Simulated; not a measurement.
# IrRu (P4/mmm): reference runs

How does IrRu come out in PBE? The cell is run as given and disturbed.

Program: an electronic-structure code. These are calculated values, not measurements. Logs are shortened: lines on timing, memory, paths and dates and some standing lists are left out, and cuts for length are marked.

## (1) Starting point

The structure is tetragonal, space group P4/mmm (No. 123). Conventional cell: a = 2.758 Å, b = 2.758 Å, c = 3.900 Å, α = 90.00°, β = 90.00°, γ = 90.00°. Ru (site symmetry 4/mmm) is surrounded by 8 Ir at 2.76 Å and 4 Ru at 2.76 Å. Ir (site symmetry 4/mmm) is surrounded by 8 Ru at 2.76 Å and 4 Ir at 2.76 Å.

The cell was built by a generator and needn't be a form met in nature.

## (2) Single point, PBE

The input, input.yaml:

```yaml
crystal:
  lattice:
    - [2.75768628, 0.0, 0.0]
    - [0.0, 2.75768628, 0.0]
    - [0.0, 0.0, 3.89973641]
  atoms:
    - { symbol: Ru, position: [0.0, 0.0, 0.0] }
    - { symbol: Ir, position: [0.5, 0.5, 0.5] }
kpoints:
  mp_grid: { grid: [10, 10, 7] }
scf:
  occupations: { method: fermi_dirac, width: 0.05 }
hamiltonian:
  xc: pbe
  pseudopotentials: { kind: all_electron, lapw: { basis_error: 0.001 } }
output:
  forces: true
  stress: true
  eigenvalues: true
  populations: true
```

Potentials or basis: all-electron LAPW, scalar-relativistic.

Command:

```console
$ dft run input.yaml --threads 1 --pin off --max-ram 3072MiB --backend cpu --events-out ev --progress --plain --runs-dir out
```

The program printed:

```text
Warning: RAYON_NUM_THREADS=1 ignored (pool sized by the plan → 1); use --threads N
Ru: projections on atomic orbitals take those of the free atom 1s2 2s2 2p6 3s2 3p6 3d10 4s2 4p6 4d7 5s1, of charge +0.00 (hamiltonian.pseudopotentials.projection_atoms)
Ir: projections on atomic orbitals take those of the free atom 1s2 2s2 2p6 3s2 3p6 3d10 4s2 4p6 4d10 4f14 5s2 5p6 5d7 6s2, of charge +0.00 (hamiltonian.pseudopotentials.projection_atoms)
LAPW: plane waves up to 8.454 Å⁻¹, error target 1.0e-3 eV per atom; small_component_spin mean_spin; Ru in spheres of 1.379 Å, 26 of its electrons in bands, Dirac shells []; Ir in spheres of 1.379 Å, 41 of its electrons in bands, Dirac shells [] (how accurate: hamiltonian.pseudopotentials.lapw.basis_error, Limitations)
Engine: dft, aarch64-unknown-linux-gnu
Pseudopotentials: kind: all_electron
Pseudopotential: Ru, LAPW, valence charge 26, lapw/all_electron/scalar/gaussian/Ru, Koelling and Harmon's equation, gaussian nucleus
Pseudopotential: Ir, LAPW, valence charge 41, lapw/all_electron/scalar/gaussian/Ir, Koelling and Harmon's equation, gaussian nucleus
Functional definition: PBE
  parameter kappa = 0.804
  parameter beta = 0.06672455060314922
  exchange = pbe_x(kappa = kappa, mu = beta*pi^2/3)
  correlation = pbe_c(beta = beta)
Crystal: 2 atoms, lattice volume = 29.657 Å³
Basis set: ecut = 272.281307414478 eV, 319 PW (Γ), exchange–correlation at level 2
Bands: 41, of which v1, the nominal top of the filled ones, is band 34 counted from 1 (33 counted from 0)
Symmetry: 16 space group operations
Space group: P4/mmm (ITA 123), of the structure as read, at distance tolerance 3.1e-5 Å
k-points: 84 of 700
Non-local potential: Ru, projectors of the file, none
Non-local potential: Ir, projectors of the file, none
Initial density: superposition of atomic densities (chi_scale 0.1, normalization cell)
Initial wavefunctions: plane waves of lowest kinetic energy (no species holds an atomic orbital)
Functional: x = pbe(κ = 0.804, μ = 0.2195149727645171), c = pbe(β = 0.06672455060314922)
iter 1 solved again at ethr=4.57e-3 eV; its pass at ethr=1.00e-1 eV (dr2=3.06e0 eV) is discarded
SCF iter   1: F=—  HF=-608322.515188 eV  |F-HF|=—  |Δ(HF+E_count)|=         —  Δρ=7.29e-2  dr2=3.06e0  ethr=4.57e-3  ⟨swp⟩=2.0  Hψ=21345  notcnv=0
preconditioner: auto → Kerker (q_TF=auto, 3.125 Å⁻¹)  [metal: Δε(μ)=0.040 eV  Ē_g=11.249 eV  σ=0.050 eV  W_gap=0.19  n_scr=14 (ndim 8)  ℏωp=28.1 eV  f_vac=0.000  D(μ)=1.80/eV (n_scr^D=20)]
SCF iter   2: F=—  HF=-608323.881437 eV  |F-HF|=—  |Δ(HF+E_count)|=    1.37e0  Δρ=1.23e-1  dr2=1.03e1  ethr=4.57e-3  ⟨swp⟩=2.8  Hψ=9886  notcnv=0  recentre
SCF iter   3: F=—  HF=-608321.314672 eV  |F-HF|=—  |Δ(HF+E_count)|=    2.57e0  Δρ=2.79e-2  dr2=4.02e-1  ethr=4.57e-3  ⟨swp⟩=2.1  Hψ=9812  notcnv=0
iter 4 solved again at ethr=1.66e-5 eV; its pass at ethr=6.00e-4 eV (dr2=1.11e-2 eV) is discarded
SCF iter   4: F=—  HF=-608321.173380 eV  |F-HF|=—  |Δ(HF+E_count)|=   1.41e-1  Δρ=6.20e-3  dr2=1.11e-2  ethr=1.66e-5  ⟨swp⟩=2.0  Hψ=17654  notcnv=0
SCF iter   5: F=—  HF=-608321.171286 eV  |F-HF|=—  |Δ(HF+E_count)|=         —  Δρ=4.33e-3  dr2=9.27e-3  ethr=1.66e-5  ⟨swp⟩=2.0  Hψ=10048  notcnv=0
the basis was enlarged: its passes take 265.7 KiB over the memory plan, 1 of 1 planned eigensolver slots
SCF iter   6: F=—  HF=-608321.170736 eV  |F-HF|=—  |Δ(HF+E_count)|=   5.49e-4  Δρ=2.16e-3  dr2=2.38e-3  ethr=1.38e-5  ⟨swp⟩=2.0  Hψ=9959  notcnv=0
SCF iter   7: F=—  HF=-608321.170649 eV  |F-HF|=—  |Δ(HF+E_count)|=   8.71e-5  Δρ=5.67e-4  dr2=1.73e-4  ethr=3.55e-6  ⟨swp⟩=2.0  Hψ=10033  notcnv=0
SCF iter   8: F=—  HF=-608321.170646 eV  |F-HF|=—  |Δ(HF+E_count)|=   3.72e-6  Δρ=3.12e-4  dr2=6.88e-5  ethr=2.59e-7  ⟨swp⟩=2.0  Hψ=10049  notcnv=0
SCF iter   9: F=—  HF=-608321.170637 eV  |F-HF|=—  |Δ(HF+E_count)|=   8.52e-6  Δρ=1.05e-4  dr2=7.60e-6  ethr=1.03e-7  ⟨swp⟩=2.0  Hψ=10049  notcnv=0
SCF iter  10: F=—  HF=-608321.170636 eV  |F-HF|=—  |Δ(HF+E_count)|=   8.23e-7  Δρ=2.76e-5  dr2=3.23e-7  ethr=1.13e-8  ⟨swp⟩=2.0  Hψ=10049  notcnv=0
SCF iter  11: F=—  HF=-608321.170636 eV  |F-HF|=—  |Δ(HF+E_count)|=   1.26e-8  Δρ=2.44e-5  dr2=4.58e-7  ethr=4.82e-10  ⟨swp⟩=2.0  Hψ=10050  notcnv=0
SCF iter  12: F=—  HF=-608321.170636 eV  |F-HF|=—  |Δ(HF+E_count)|=   8.23e-8  Δρ=7.78e-6  dr2=1.66e-8  ethr=4.82e-10  ⟨swp⟩=2.0  Hψ=10049  notcnv=0
SCF iter  13: F=-608321.170636 eV  HF=-608321.170636 eV  |F-HF|=4.42e-9  |Δ(HF+E_count)|=   3.09e-8  Δρ=3.29e-6  dr2=3.05e-9  ethr=2.47e-11  ⟨swp⟩=2.0  Hψ=10050  notcnv=0
SCF 1 converged in 13 iterations: F = -608321.170636 eV  dr2 = 3.05e-9
SCF converged after 13 iterations
Free energy (F): -608321.170636 eV
Harris-Foulkes:  -608321.170636 eV  (|F-HF|=4.42e-9)
Internal energy: -608321.155233 eV  (E = F + TS)
E sigma→0 (E₀):  -608321.162935 eV
Entropy (-TS):   -0.015403 eV (-7.701 meV/atom)
Fermi energy:    26.549444 eV
--- Per-component energies (eV) ---
  E_band       = -5506.262019
  E_kinetic    = 677029.637796
  E_xc         = -13114.736199
  E_electrostatic = -1272236.056831  (all electrons and nuclei)
  E_smearing   = -0.015403  (= −TS)
  E_closure    = 0.000000  (closes the sum)
  E_atoms      = -608302.687100  (free atoms, spherical and without spin; not in F)
  Σ components = -608321.170636   (vs F -608321.170636, Δ=0.00e0)
  Basis errors (estimates in eV, not in F): energy 2.0e-4 per atom: plane waves 1.5e-4 (7.6e-5 summed), levels above the bands 2.1e-107, relativity 7.3e-8, radial functions 4.3e-5, core shells 4.1e-7; eigenvalues (radial functions only) 3.8e-6; not estimated: angular momenta, meshes, grids; target (lapw.basis_error) 1.0e-3; muffin-tin radii Ru 1.379 Å, Ir 1.379 Å
--- Forces (eV/Å), atoms counted from 1 ---
  atom   1  Ru     0.00000000    -0.00000000     0.00000000
  atom   2  Ir    -0.00000000    -0.00000000     0.00000000
  max |Σ_I F_I| component: 1.32e-29 eV/Å
--- Stress (GPa, compression-positive) ---
      -14.839586      -0.000000       0.000000
       -0.000000     -14.839586      -0.000000
        0.000000      -0.000000     -13.193785
  P = ⅓ Tr σ = -14.2910 GPa (-142.910 kbar)
--- Band table (eV; the first three rows and the last of 84) ---
  k-point 0: bands = ["-258.6756", "-258.6667", "-258.6667", "-258.6442", "-258.6311", "-243.2077", "-243.2077", "-243.1956", "-243.1876", "-243.1811", "-65.9268", "-46.3503", "-30.3523", "-30.3308", "-30.3308", "-30.3193", "-30.3150", "-30.3086", "-30.3086", "-22.7851", "-22.6018", "-22.6018", "-16.3327", "-16.0824", "-16.0824", "17.4634", "20.1712", "20.5163", "23.6756", "23.6756", "23.7855", "25.9832", "26.0337", "27.7794", "28.2865", "28.2865", "29.1733", "38.0247", "38.6757", "38.6757", "40.9566"]
  k-point 1: bands = ["-258.6756", "-258.6667", "-258.6667", "-258.6442", "-258.6311", "-243.2077", "-243.2077", "-243.1956", "-243.1876", "-243.1811", "-65.9268", "-46.3504", "-30.3523", "-30.3308", "-30.3308", "-30.3193", "-30.3150", "-30.3086", "-30.3086", "-22.7832", "-22.6014", "-22.6014", "-16.3393", "-16.0832", "-16.0832", "17.7211", "20.3197", "20.6267", "23.5931", "23.8240", "23.8240", "25.8092", "26.0566", "27.6837", "27.9013", "27.9013", "28.1509", "39.3433", "39.3433", "39.3468", "41.4094"]
  k-point 2: bands = ["-258.6756", "-258.6667", "-258.6667", "-258.6442", "-258.6311", "-243.2077", "-243.2077", "-243.1956", "-243.1876", "-243.1811", "-65.9267", "-46.3505", "-30.3523", "-30.3308", "-30.3308", "-30.3193", "-30.3150", "-30.3086", "-30.3086", "-22.7788", "-22.6006", "-22.6006", "-16.3542", "-16.0849", "-16.0849", "18.4186", "20.6955", "20.9353", "23.1071", "24.2601", "24.2601", "25.2082", "26.2625", "26.2632", "26.9989", "26.9989", "27.4283", "41.0550", "41.0550", "42.0118", "42.6589"]
  k-point 83: bands = ["-258.6756", "-258.6667", "-258.6667", "-258.6442", "-258.6311", "-243.2077", "-243.2077", "-243.1956", "-243.1876", "-243.1811", "-65.8918", "-46.2675", "-30.3494", "-30.3352", "-30.3352", "-30.3202", "-30.3132", "-30.3074", "-30.3074", "-22.9140", "-22.9140", "-22.7073", "-16.4634", "-16.4634", "-16.2750", "21.0691", "21.8177", "22.1803", "22.1803", "23.5372", "23.5372", "25.4244", "26.0530", "28.1868", "28.3904", "34.7671", "34.7722", "34.7722", "36.8424", "36.8424", "37.3747"]
--- Löwdin populations: 2 sites ---
  site symbol       q [e]
     0     Ru     44.0157
     1     Ir     76.7050
  spilling = 0.002309 (of n_electrons = 121.000000)
```

Wall time 45 s (1 thread of Arm Neoverse V1, shared host); peak memory 0.5 GiB.

What came out:

```
Free energy            : -608321.1706 eV
Pressure               : -14.3 GPa
Band gap on the k mesh : none (metal or under the smearing width)
```

Stress tensor (GPa, compression positive):
```
-14.84   0.00   0.00
  0.00 -14.84   0.00
  0.00   0.00 -13.19
```

Spin-orbit coupling is left out, which matters for the levels of Ir.

## (3) Single point, PBE (atoms moved at random, drawn with an rms of 0.05 Å)

input.yaml, as its differences from that of step 2:

```diff
@@ -6,4 +6,4 @@
   atoms:
-    - { symbol: Ru, position: [0.0, 0.0, 0.0] }
-    - { symbol: Ir, position: [0.5, 0.5, 0.5] }
+    - { symbol: Ru, position: [-0.018873, -0.005083, -0.003756] }
+    - { symbol: Ir, position: [0.468794, 0.487944, 0.491026] }
 kpoints:
```

Potentials or basis: all-electron LAPW, scalar-relativistic.

Command:

```console
$ dft run input.yaml --threads 1 --pin off --max-ram 3072MiB --backend cpu --events-out ev --progress --plain --runs-dir out
```

The program printed:

```text
Warning: RAYON_NUM_THREADS=1 ignored (pool sized by the plan → 1); use --threads N
Ru: projections on atomic orbitals take those of the free atom 1s2 2s2 2p6 3s2 3p6 3d10 4s2 4p6 4d7 5s1, of charge +0.00 (hamiltonian.pseudopotentials.projection_atoms)
Ir: projections on atomic orbitals take those of the free atom 1s2 2s2 2p6 3s2 3p6 3d10 4s2 4p6 4d10 4f14 5s2 5p6 5d7 6s2, of charge +0.00 (hamiltonian.pseudopotentials.projection_atoms)
LAPW: plane waves up to 8.478 Å⁻¹, error target 1.0e-3 eV per atom; small_component_spin mean_spin; Ru in spheres of 1.341 Å, 26 of its electrons in bands, Dirac shells []; Ir in spheres of 1.376 Å, 41 of its electrons in bands, Dirac shells [] (how accurate: hamiltonian.pseudopotentials.lapw.basis_error, Limitations)
Engine: dft, aarch64-unknown-linux-gnu
Pseudopotentials: kind: all_electron
Pseudopotential: Ru, LAPW, valence charge 26, lapw/all_electron/scalar/gaussian/Ru, Koelling and Harmon's equation, gaussian nucleus
Pseudopotential: Ir, LAPW, valence charge 41, lapw/all_electron/scalar/gaussian/Ir, Koelling and Harmon's equation, gaussian nucleus
Functional definition: PBE
  parameter kappa = 0.804
  parameter beta = 0.06672455060314922
  exchange = pbe_x(kappa = kappa, mu = beta*pi^2/3)
  correlation = pbe_c(beta = beta)
Crystal: 2 atoms, lattice volume = 29.657 Å³
Basis set: ecut = 273.8253003817262 eV, 319 PW (Γ), exchange–correlation at level 2
Bands: 41, of which v1, the nominal top of the filled ones, is band 34 counted from 1 (33 counted from 0)
Symmetry: 1 space group operations
Space group: P1 (ITA 1), of the structure as read, at distance tolerance 3.1e-5 Å
k-points: 352 of 700 (time reversal used)
Non-local potential: Ru, projectors of the file, none
Non-local potential: Ir, projectors of the file, none
Initial density: superposition of atomic densities (chi_scale 0.1, normalization cell)
Initial wavefunctions: plane waves of lowest kinetic energy (no species holds an atomic orbital)
Functional: x = pbe(κ = 0.804, μ = 0.2195149727645171), c = pbe(β = 0.06672455060314922)
iter 1 solved again at ethr=5.02e-3 eV; its pass at ethr=1.00e-1 eV (dr2=3.37e0 eV) is discarded
SCF iter   1: F=—  HF=-608322.510322 eV  |F-HF|=—  |Δ(HF+E_count)|=         —  Δρ=7.75e-2  dr2=3.37e0  ethr=5.02e-3  ⟨swp⟩=2.0  Hψ=89681  notcnv=0
preconditioner: auto → Kerker (q_TF=auto, 3.125 Å⁻¹)  [metal: Δε(μ)=0.039 eV  Ē_g=11.250 eV  σ=0.050 eV  W_gap=0.19  n_scr=14 (ndim 8)  ℏωp=28.1 eV  f_vac=0.000  D(μ)=1.80/eV (n_scr^D=20)]
SCF iter   2: F=—  HF=-608323.585005 eV  |F-HF|=—  |Δ(HF+E_count)|=    1.07e0  Δρ=1.18e-1  dr2=9.46e0  ethr=5.02e-3  ⟨swp⟩=2.7  Hψ=41173  notcnv=0  recentre
SCF iter   3: F=—  HF=-608321.314104 eV  |F-HF|=—  |Δ(HF+E_count)|=    2.27e0  Δρ=3.08e-2  dr2=4.86e-1  ethr=5.02e-3  ⟨swp⟩=2.0  Hψ=41101  notcnv=0
iter 4 solved again at ethr=1.82e-5 eV; its pass at ethr=7.26e-4 eV (dr2=1.22e-2 eV) is discarded
SCF iter   4: F=—  HF=-608321.168699 eV  |F-HF|=—  |Δ(HF+E_count)|=   1.45e-1  Δρ=6.83e-3  dr2=1.22e-2  ethr=1.82e-5  ⟨swp⟩=2.0  Hψ=73824  notcnv=0
SCF iter   5: F=—  HF=-608321.167748 eV  |F-HF|=—  |Δ(HF+E_count)|=         —  Δρ=4.95e-3  dr2=1.29e-2  ethr=1.82e-5  ⟨swp⟩=2.0  Hψ=42135  notcnv=0
the basis was enlarged: its passes take 260.1 KiB over the memory plan, 1 of 1 planned eigensolver slots
SCF iter   6: F=—  HF=-608321.166883 eV  |F-HF|=—  |Δ(HF+E_count)|=   8.65e-4  Δρ=2.22e-3  dr2=2.68e-3  ethr=1.82e-5  ⟨swp⟩=2.0  Hψ=41681  notcnv=0
SCF iter   7: F=—  HF=-608321.166782 eV  |F-HF|=—  |Δ(HF+E_count)|=   1.01e-4  Δρ=5.68e-4  dr2=1.67e-4  ethr=3.99e-6  ⟨swp⟩=2.0  Hψ=42123  notcnv=0
SCF iter   8: F=—  HF=-608321.166775 eV  |F-HF|=—  |Δ(HF+E_count)|=   6.77e-6  Δρ=2.96e-4  dr2=5.96e-5  ethr=2.49e-7  ⟨swp⟩=2.0  Hψ=42138  notcnv=0
SCF iter   9: F=—  HF=-608321.166769 eV  |F-HF|=—  |Δ(HF+E_count)|=   6.55e-6  Δρ=1.09e-4  dr2=8.18e-6  ethr=8.89e-8  ⟨swp⟩=2.0  Hψ=42138  notcnv=0
SCF iter  10: F=—  HF=-608321.166768 eV  |F-HF|=—  |Δ(HF+E_count)|=   9.59e-7  Δρ=2.95e-5  dr2=3.09e-7  ethr=1.22e-8  ⟨swp⟩=2.0  Hψ=42138  notcnv=0
SCF iter  11: F=—  HF=-608321.166768 eV  |F-HF|=—  |Δ(HF+E_count)|=   5.70e-9  Δρ=2.25e-5  dr2=3.94e-7  ethr=4.61e-10  ⟨swp⟩=2.0  Hψ=42140  notcnv=0
SCF iter  12: F=-608321.166768 eV  HF=-608321.166768 eV  |F-HF|=4.76e-8  |Δ(HF+E_count)|=   1.00e-7  Δρ=7.75e-6  dr2=3.32e-8  ethr=4.61e-10  ⟨swp⟩=2.0  Hψ=42138  notcnv=0
SCF 1 converged in 12 iterations: F = -608321.166768 eV  dr2 = 3.32e-8
SCF converged after 12 iterations
Free energy (F): -608321.166768 eV
Harris-Foulkes:  -608321.166768 eV  (|F-HF|=4.76e-8)
Internal energy: -608321.151370 eV  (E = F + TS)
E sigma→0 (E₀):  -608321.159069 eV
Entropy (-TS):   -0.015398 eV (-7.699 meV/atom)
Fermi energy:    26.557114 eV
--- Per-component energies (eV) ---
  E_band       = -5506.259128
  E_kinetic    = 677029.703023
  E_xc         = -13114.747617
  E_electrostatic = -1272236.106776  (all electrons and nuclei)
  E_smearing   = -0.015398  (= −TS)
  E_closure    = 0.000000  (closes the sum)
  E_atoms      = -608302.687100  (free atoms, spherical and without spin; not in F)
  Σ components = -608321.166768   (vs F -608321.166768, Δ=0.00e0)
  Basis errors (estimates in eV, not in F): energy 2.4e-4 per atom: plane waves 2.0e-4 (1.0e-4 summed), levels above the bands 1.5e-107, relativity 7.2e-8, radial functions 4.3e-5, core shells 9.3e-7; eigenvalues (radial functions only) 3.0e-6; not estimated: angular momenta, meshes, grids; target (lapw.basis_error) 1.0e-3; muffin-tin radii Ru 1.341 Å, Ir 1.376 Å
--- Forces (eV/Å), atoms counted from 1 ---
  atom   1  Ru    -0.13455357    -0.07595696    -0.07937568
  atom   2  Ir     0.13455169     0.07595592     0.07937469
  max |Σ_I F_I| component: 1.88e-6 eV/Å
--- Stress (GPa, compression-positive) ---
      -14.705721       0.110598       0.221250
        0.110598     -14.716071       0.125123
        0.221250       0.125123     -13.014855
  P = ⅓ Tr σ = -14.1455 GPa (-141.455 kbar)
--- Band table (eV; the first three rows and the last of 352) ---
  k-point 0: bands = ["-258.6755", "-258.6669", "-258.6667", "-258.6445", "-258.6311", "-243.2061", "-243.2059", "-243.1938", "-243.1858", "-243.1794", "-65.9271", "-46.3494", "-30.3524", "-30.3310", "-30.3309", "-30.3194", "-30.3153", "-30.3087", "-30.3086", "-22.7861", "-22.6023", "-22.6020", "-16.3320", "-16.0820", "-16.0815", "17.4639", "20.1706", "20.5162", "23.6715", "23.6798", "23.7827", "25.9836", "26.0289", "27.7769", "28.2759", "28.2889", "29.1790", "38.0176", "38.6814", "38.6907", "40.9721"]
  k-point 1: bands = ["-258.6755", "-258.6669", "-258.6667", "-258.6445", "-258.6311", "-243.2061", "-243.2059", "-243.1938", "-243.1858", "-243.1794", "-65.9271", "-46.3495", "-30.3524", "-30.3310", "-30.3309", "-30.3194", "-30.3153", "-30.3087", "-30.3086", "-22.7842", "-22.6020", "-22.6016", "-16.3387", "-16.0828", "-16.0823", "17.7215", "20.3188", "20.6257", "23.5886", "23.8198", "23.8298", "25.8023", "26.0561", "27.6822", "27.8961", "27.9060", "28.1570", "39.3240", "39.3407", "39.3649", "41.4340"]
  k-point 2: bands = ["-258.6755", "-258.6669", "-258.6667", "-258.6445", "-258.6311", "-243.2061", "-243.2059", "-243.1938", "-243.1858", "-243.1794", "-65.9270", "-46.3497", "-30.3524", "-30.3310", "-30.3309", "-30.3194", "-30.3153", "-30.3087", "-30.3086", "-22.7798", "-22.6011", "-22.6008", "-16.3535", "-16.0845", "-16.0840", "18.4189", "20.6942", "20.9317", "23.1025", "24.2548", "24.2662", "25.1954", "26.2549", "26.2734", "27.0027", "27.0129", "27.4301", "41.0161", "41.0514", "42.0013", "42.7084"]
  k-point 351: bands = ["-258.6755", "-258.6669", "-258.6667", "-258.6445", "-258.6311", "-243.2061", "-243.2059", "-243.1938", "-243.1858", "-243.1794", "-65.8921", "-46.2667", "-30.3494", "-30.3354", "-30.3353", "-30.3203", "-30.3135", "-30.3075", "-30.3074", "-22.9147", "-22.9143", "-22.7083", "-16.4630", "-16.4625", "-16.2744", "21.0658", "21.8046", "22.1773", "22.1897", "23.5313", "23.5400", "25.4353", "26.0599", "28.1861", "28.3906", "34.6259", "34.7665", "34.8980", "36.7853", "36.8458", "37.4301"]
--- Löwdin populations: 2 sites ---
  site symbol       q [e]
     0     Ru     44.0159
     1     Ir     76.7050
  spilling = 0.002307 (of n_electrons = 121.000000)
```

Wall time 4.8 min (1 thread of Arm Neoverse V1, shared host); peak memory 1.1 GiB.

What came out:

```yaml
Free_energy: -608321.1668 eV
Pressure: -14.1 GPa
Largest_force: 0.174 eV/Å
Band_gap_on_the_k_mesh: none (metal or under the smearing width)
```

Forces on the atoms (eV/Å):
```
Ru  -0.135 -0.076 -0.079
Ir   0.135  0.076  0.079
```

The run has no spin-orbit coupling, so splittings on Ir are missing.
